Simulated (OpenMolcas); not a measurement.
# C3H8F3NV (V(NMeEt)F3): a chain of runs, part 3 of 3

OpenMolcas 26.06. The steps go on from the part before.

## 6. The series

```
run                                                                                                                   level  integral approximation       task     partner   energy (Eh)  dipole moment (D) of the reference  wall time
  1                                                                                                  ROHF/ANO-RCC-MB (DKH2)                    none     energy        base  -1419.364226                                2.04       23 s
  2                                                        CASSCF(5,8)/ANO-RCC-VDZ (DKH2, RICD fitting, 10 states averaged)                    RICD    excited        base  -1419.690006                                7.09       66 s
  3                                      CASSCF(5,8)/ANO-RCC-VDZ (DKH2, RICD fitting, multiplet size 2, 10 states averaged)                    RICD  magnetism        base  -1419.690006                                   –       18 s
  4  CASPT2(5,8)/ANO-RCC-VDZ (DKH2, RICD fitting, ipea shift 0.25 Eh, multiplet size 2, pt2 variant MS, 10 states averaged)                    RICD  magnetism        base  -1420.661437                                   –    1.9 min
  5                           PC-NEVPT2(5,8)/ANO-RCC-VDZ (DKH2, RICD fitting, pt2 variant QD-PC-NEVPT2, 10 states averaged)                    RICD    excited        base  -1420.642177                                7.09       74 s
  6                                                 MC-PDFT[tPBE](5,8)/ANO-RCC-VDZ (DKH2, RICD fitting, 10 states averaged)                    RICD    excited        base  -1422.443845                                7.09       46 s
  7                                        CASPT2(5,8)/ANO-RCC-VDZ (DKH2, RICD fitting, ipea shift 0.25 Eh, pt2 variant SS)                    RICD     energy  other spin  -1420.595996                                7.64       36 s
  8                                                  SC-NEVPT2(5,8)/ANO-RCC-VDZ (DKH2, RICD fitting, pt2 variant SC-NEVPT2)                    RICD     energy  other spin  -1420.559909                                7.64       31 s
  9                                        CASPT2(5,8)/ANO-RCC-VDZ (DKH2, RICD fitting, ipea shift 0.25 Eh, pt2 variant SS)                    RICD     energy        base  -1420.663213                                6.78       27 s
 10                                                  SC-NEVPT2(5,8)/ANO-RCC-VDZ (DKH2, RICD fitting, pt2 variant SC-NEVPT2)                    RICD     energy        base  -1420.625513                                6.78       22 s
```

## 7. Outcome

This closing draws on all 3 parts.

| quantity | value |
| --- | --- |
| run 10, SC-NEVPT2(5,8)/ANO-RCC-VDZ: total energy | -1420.62551 Eh |
| run 10, SC-NEVPT2(5,8)/ANO-RCC-VDZ: dipole moment (CASSCF density) | 6.78 D |

**Reading.** In run 1 the basis is minimal, so the values are rough. All runs together took 7.6 min, the longest 1.9 min.

Hardware used for the timed runs behind this: one thread of Arm Neoverse V1. The hosts were shared with other jobs.
